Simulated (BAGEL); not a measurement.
**UHF/def2-SVP (density fitting with qzvpp-jkfit) run of BGePH5 (SMILES B[P][GeH3])**

What is the vertical ionisation energy of BGePH5 at UHF/def2-SVP (density fitting with qzvpp-jkfit)? 

The calculation is run with BAGEL 1.2.2.

2 further runs of the same task are left out: 2 set aside as unsound or not needed.

## (1) Starting point

The species is BGePH5 (8 atoms), meant as a doublet with charge 0. As SMILES, `B[P][GeH3]`. Geometry: a GFN2-xTB relaxation, a rough one for these elements and not checked as a minimum.

Bond lengths: B1–P2 1.835 Å, P2–Ge3 2.291 Å, B1–H4 1.172 Å, B1–H5 1.171 Å, Ge3–H6 1.506 Å, Ge3–H7 1.502 Å, Ge3–H8 1.507 Å. Angles: B1–P2–Ge3 99.5°, P2–B1–H4 120.7°, P2–B1–H5 120.1°, P2–Ge3–H6 117.3°, P2–Ge3–H7 108.3°, P2–Ge3–H8 113.4°, H4–B1–H5 119.0°, H6–Ge3–H7 105.7°, H6–Ge3–H8 105.2°, H7–Ge3–H8 106.2°.

## (2) A single-point energy at UHF/def2-SVP (density fitting with qzvpp-jkfit)

Input file calc.json:

```json
{ "bagel" : [

{
  "title" : "molecule",
  "basis" : "svp",
  "df_basis" : "qzvpp-jkfit",
  "angstrom" : true,
  "geometry" : [
    { "atom" : "B", "xyz" : [   -0.915820,    1.192310,   -1.031340 ] },
    { "atom" : "P", "xyz" : [    0.575860,    0.166820,   -1.331950 ] },
    { "atom" : "Ge", "xyz" : [    0.733970,   -0.877050,    0.701140 ] },
    { "atom" : "H", "xyz" : [   -1.905300,    0.707160,   -0.631920 ] },
    { "atom" : "H", "xyz" : [   -0.917620,    2.326630,   -1.321430 ] },
    { "atom" : "H", "xyz" : [    0.504120,   -0.036160,    1.929500 ] },
    { "atom" : "H", "xyz" : [    2.124610,   -1.428150,    0.840220 ] },
    { "atom" : "H", "xyz" : [   -0.199820,   -2.051580,    0.845790 ] }
  ]
},
{
  "title" : "uhf",
  "nopen" : 1
},
{
  "title" : "print",
  "file" : "orbitals.molden",
  "orbitals" : true
}

]}
```

Run with:

```bash
BAGEL_NUM_THREADS=1 BAGEL calc.json > calc.out
```

Output:

```text
* using 1 threads per process

  ===============================================================
  ===============================================================

  *** Geometry ***

  { "atom" : "B", "xyz" : [     -1.730649,      2.253139,     -1.948950 ] },
  { "atom" : "P", "xyz" : [      1.088218,      0.315244,     -2.517021 ] },
  { "atom" : "Ge", "xyz" : [      1.387002,     -1.657384,      1.324963 ] },
  { "atom" : "H", "xyz" : [     -3.600495,      1.336339,     -1.194156 ] },
  { "atom" : "H", "xyz" : [     -1.734050,      4.396693,     -2.497141 ] },
  { "atom" : "H", "xyz" : [      0.952649,     -0.068332,      3.646227 ] },
  { "atom" : "H", "xyz" : [      4.014931,     -2.698812,      1.587786 ] },
  { "atom" : "H", "xyz" : [     -0.377605,     -3.876924,      1.598311 ] },

  Number of auxiliary basis functions:      559

  Since a DF basis is specified, we compute 2- and 3-index integrals:
    o Being stored without compression. Storage requirement is 0.035 GB

  Number of basis functions:       89
  Number of electrons      :       57

    * METHOD: MOLECULE                             0.29

  *** Open-shell HF ***

  === Nuclear Repulsion ===
   223.8851085292

      * DIIS with orbital gradients will be used.

  === UHF iteration (svp) ===
      0      -2443.16919806          0.01803544           0.19
      1      -2443.24780360          0.00788490           0.18
      2      -2443.26166751          0.00306028           0.20
      3      -2443.26447157          0.00114543           0.18
      4      -2443.26545237          0.00041761           0.18
      5      -2443.26561059          0.00022012           0.18
      6      -2443.26571639          0.00009310           0.18
      7      -2443.26573944          0.00006860           0.19
      8      -2443.26575835          0.00003973           0.18
      9      -2443.26576424          0.00001951           0.18
     10      -2443.26576559          0.00000875           0.18
     11      -2443.26576580          0.00000510           0.18
     12      -2443.26576587          0.00000282           0.18
     13      -2443.26576589          0.00000118           0.18
     14      -2443.26576589          0.00000070           0.19
     15      -2443.26576590          0.00000047           0.19
     16      -2443.26576590          0.00000033           0.18
     17      -2443.26576590          0.00000024           0.18
     18      -2443.26576590          0.00000016           0.18
     19      -2443.26576590          0.00000009           0.18
     20      -2443.26576590          0.00000005           0.18
     21      -2443.26576590          0.00000002           0.18
     22      -2443.26576590          0.00000002           0.18
     23      -2443.26576590          0.00000001           0.19
    * SCF iteration converged.

    * S^2 (UHF) is 0.7619

    * Permanent dipole moment:
           (    0.138834,    -0.085203,    -0.229321) a.u.

    * METHOD: UHF                                  4.69

    * METHOD: PRINT                                0.01

  ===============================================================
```

Run time: 5.4 s. Hardware: 1 thread of Arm Neoverse V2, shared host; peak memory 0.15 GiB.

## (3) The singlet cation

Input file input.json:

```json
{ "bagel" : [

{
  "title" : "molecule",
  "basis" : "svp",
  "df_basis" : "qzvpp-jkfit",
  "angstrom" : true,
  "geometry" : [
    { "atom" : "B", "xyz" : [      -0.915820,       1.192310,      -1.031340 ] },
    { "atom" : "P", "xyz" : [       0.575860,       0.166820,      -1.331950 ] },
    { "atom" : "Ge", "xyz" : [       0.733970,      -0.877050,       0.701140 ] },
    { "atom" : "H", "xyz" : [      -1.905300,       0.707160,      -0.631920 ] },
    { "atom" : "H", "xyz" : [      -0.917620,       2.326630,      -1.321430 ] },
    { "atom" : "H", "xyz" : [       0.504120,      -0.036160,       1.929500 ] },
    { "atom" : "H", "xyz" : [       2.124610,      -1.428150,       0.840220 ] },
    { "atom" : "H", "xyz" : [      -0.199820,      -2.051580,       0.845790 ] }
  ]
},

{ "title" : "hf", "charge" : 1 },

{ "title" : "print", "file" : "orbitals.molden", "orbitals" : true }

]}
```

Run with:

```bash
BAGEL_NUM_THREADS=1 BAGEL input.json > input.out
```

Output:

```text
* using 1 threads per process

  ===============================================================
  ===============================================================

  *** Geometry ***

  { "atom" : "B", "xyz" : [     -1.730649,      2.253139,     -1.948950 ] },
  { "atom" : "P", "xyz" : [      1.088218,      0.315244,     -2.517021 ] },
  { "atom" : "Ge", "xyz" : [      1.387002,     -1.657384,      1.324963 ] },
  { "atom" : "H", "xyz" : [     -3.600495,      1.336339,     -1.194156 ] },
  { "atom" : "H", "xyz" : [     -1.734050,      4.396693,     -2.497141 ] },
  { "atom" : "H", "xyz" : [      0.952649,     -0.068332,      3.646227 ] },
  { "atom" : "H", "xyz" : [      4.014931,     -2.698812,      1.587786 ] },
  { "atom" : "H", "xyz" : [     -0.377605,     -3.876924,      1.598311 ] },

  Number of auxiliary basis functions:      559

  Since a DF basis is specified, we compute 2- and 3-index integrals:
    o Being stored without compression. Storage requirement is 0.035 GB

  Number of basis functions:       89
  Number of electrons      :       57

    * METHOD: MOLECULE                             0.29

  *** RHF ***

  === Nuclear Repulsion ===
   223.8851085292

      * DIIS with orbital gradients will be used.

  === RHF iteration (svp) ===
      0      -2442.81701314          0.01148588           0.09
      1      -2442.92340384          0.00468042           0.08
      2      -2442.94035604          0.00139405           0.08
      3      -2442.94317777          0.00045229           0.08
      4      -2442.94353593          0.00024304           0.08
      5      -2442.94368673          0.00012953           0.10
      6      -2442.94374733          0.00008174           0.08
      7      -2442.94378340          0.00004131           0.08
      8      -2442.94379395          0.00001307           0.08
      9      -2442.94379457          0.00000542           0.08
     10      -2442.94379463          0.00000218           0.08
     11      -2442.94379464          0.00000101           0.08
     12      -2442.94379464          0.00000051           0.08
     13      -2442.94379464          0.00000026           0.08
     14      -2442.94379464          0.00000016           0.08
     15      -2442.94379464          0.00000009           0.08
     16      -2442.94379464          0.00000005           0.08
     17      -2442.94379464          0.00000003           0.09
     18      -2442.94379464          0.00000002           0.08
     19      -2442.94379464          0.00000001           0.08
    * SCF iteration converged.

    * Permanent dipole moment:
           (    0.524522,    -0.934101,     1.025865) a.u.

    * METHOD: HF                                   1.93

    * METHOD: PRINT                                0.01

  ===============================================================
```

It took 2.5 s on 1 thread of Arm Neoverse V2, shared host; peak memory 0.15 GiB.

## (4) Summary of results

At UHF/def2-SVP (density fitting with qzvpp-jkfit):

| quantity | value |
| --- | --- |
| doublet BGePH5: total energy | -2443.26577 Eh |
| doublet BGePH5: dipole moment | 0.71 D |
| doublet BGePH5: ⟨S²⟩ | 0.762 |
| singlet cation: total energy | -2442.94379 Eh |
| singlet cation: HOMO energy | -16.97 eV |
| singlet cation: LUMO energy | -7.65 eV |
| singlet cation: HOMO–LUMO gap | 9.31 eV |
| vertical ionisation energy (to the singlet cation) | 8.761 eV |

**Reading.** Removing an electron at fixed nuclei costs 8.76 eV (845 kJ/mol). Only the singlet of the ionised species was computed; a triplet could lie lower.
